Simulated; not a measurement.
**Ta4Ga: one candidate of a structure search**

The task: take a trial cell of Ta4Ga to zero force and stress.

Program: an electronic-structure code. Level of theory: DFT PBE, scalar-relativistic, plane waves, PAW. These are calculated values, not measurements.

2 further runs of the same task are left out: 1 that didn't finish, 1 set aside as unsound or not needed.

### 1 The system as given

The structure is trigonal, space group P-3m1 (No. 164). The conventional cell has a = 3.005 Å, b = 3.005 Å, c = 11.792 Å, α = 90.00°, β = 90.00°, γ = 120.00°. Ta (site symmetry 3m) has 3 Ga at 2.84 Å and 9 Ta at 2.99 to 3.00 Å in its first shell of neighbours. Ta (site symmetry 3m) has 12 Ta at 2.99 to 3.00 Å in its first shell of neighbours. Ga (site symmetry -3m) has 6 Ta at 2.84 Å and 6 Ga at 3.00 Å in its first shell of neighbours.

Coordinates:

```cif
data_structure
_symmetry_space_group_name_H-M 'P-3m1'
_symmetry_Int_Tables_number 164
_cell_length_a 3.0046
_cell_length_b 3.0046
_cell_length_c 11.7922
_cell_angle_alpha 90.000
_cell_angle_beta 90.000
_cell_angle_gamma 120.000
_cell_volume 92.19
loop_
_atom_site_label
_atom_site_type_symbol
_atom_site_symmetry_multiplicity
_atom_site_Wyckoff_symbol
_atom_site_fract_x
_atom_site_fract_y
_atom_site_fract_z
_atom_site_occupancy
Ta1 Ta 2 d 0.33333 0.66667 0.19037 1
Ta2 Ta 2 d 0.66667 0.33333 0.39679 1
Ga1 Ga 1 a 0.00000 0.00000 0.00000 1
```

A structure generator made this guess: close-packed layers stacked ABCBC|A (P-3m1, No. 164). Its size is a rough estimate.

### 2 The guess as it stands, on a coarse mesh

The input, input.yaml:

```yaml
crystal:
  lattice:
    - [3.00458223, 0.0, 0.0]
    - [-1.50229112, 2.60204454, 0.0]
    - [0.0, 0.0, 11.79217102]
  atoms:
    - { symbol: Ta, position: [0.33333333, 0.66666667, 0.19037122] }
    - { symbol: Ta, position: [0.66666667, 0.33333333, 0.39679041] }
    - { symbol: Ta, position: [0.33333333, 0.66666667, 0.60320959] }
    - { symbol: Ta, position: [0.66666667, 0.33333333, 0.80962878] }
    - { symbol: Ga, position: [0.0, 0.0, 0.0] }
basis:
  ecutwfc: 420
kpoints:
  mp_grid: { grid: [6, 6, 2] }
hamiltonian:
  xc: pbe
scf:
  occupations: { method: gaussian, width: 0.1 }
  lower_state_search: "off"
output:
  forces: true
  stress: true
  eigenvalues: true
```

Started as:

```console
$ dft run input.yaml --threads 1 --pin off --max-ram 2560MiB --backend cpu --events-out ev --progress --plain --runs-dir out
```

The program printed, cut to the lines that bear on the results:

```text
Warning: RAYON_NUM_THREADS=1 ignored (pool sized by the plan → 1); use --threads N
[...]
Pseudopotentials: kind: paw
Pseudopotential: Ta, paw, valence charge 13, recommended cutoff 420 eV (normal), Ta.paw
Pseudopotential: Ga, paw, valence charge 13, recommended cutoff 420 eV (normal), Ga.paw
Functional definition: PBE
[...]
Crystal: 5 atoms, lattice volume = 92.192 Å³
Basis set: ecut = 420 eV, 1755 PW (Γ), exchange–correlation on 48×48×160 points (8 copies of the dense FFT grid, shifted against one another)
Bands: 39, of which v1, the nominal top of the filled ones, is band 33 counted from 1 (32 counted from 0)
Symmetry: 12 space group operations
Space group: P-3m1 (ITA 164), of the structure as read, at distance tolerance 4.5e-5 Å
k-points: 14 of 72
[...]
SCF iter   1: F=—  HF=-43511.203369 eV  |F-HF|=—  |Δ(HF+E_count)|=         —  Δρ=5.89e-3  dr2=1.30e-1  ethr=1.77e-3  ⟨swp⟩=5.0  Hψ=2119  notcnv=0
[...]
SCF iter   7: F=-43511.191045 eV  HF=-43511.191046 eV  |F-HF|=1.87e-8  |Δ(HF+E_count)|=   1.58e-7  Δρ=4.11e-6  dr2=3.05e-8  ethr=1.54e-10  ⟨swp⟩=8.1  Hψ=2344  notcnv=0
[...]
SCF converged after 7 iterations
Free energy (F): -43511.191045 eV
[...]
E sigma→0 (E₀):  -43511.177381 eV
Entropy (-TS):   -0.027329 eV (-5.466 meV/atom)
Fermi energy:    16.913915 eV
[...]
--- Forces (eV/Å), atoms counted from 1 ---
  atom   1  Ta    -0.00000000     0.00000000    -0.21283385
  atom   2  Ta     0.00000000    -0.00000000    -0.00504943
  atom   3  Ta    -0.00000000     0.00000000     0.00504943
  atom   4  Ta     0.00000000    -0.00000000     0.21283385
  atom   5  Ga     0.00000000    -0.00000000     0.00000000
[...]
--- Stress (GPa, compression-positive) ---
       -4.164108      -0.000000      -0.000000
       -0.000000      -4.164108       0.000000
       -0.000000       0.000000       1.897880
  P = ⅓ Tr σ = -2.1434 GPa (-21.434 kbar)
--- Band table (eV; the first three rows and the last of 14) ---
[...]
```

It took 5.6 s on 1 thread of Intel Xeon at 2.50GHz (Skylake/Cascade Lake), shared host; peak memory 0.39 GiB.

The probe gives pressure -2.1 GPa, largest force 0.21 eV/Å, gap on this mesh none (metal). The coarse relaxation is skipped.

[end of part 1 of 2]
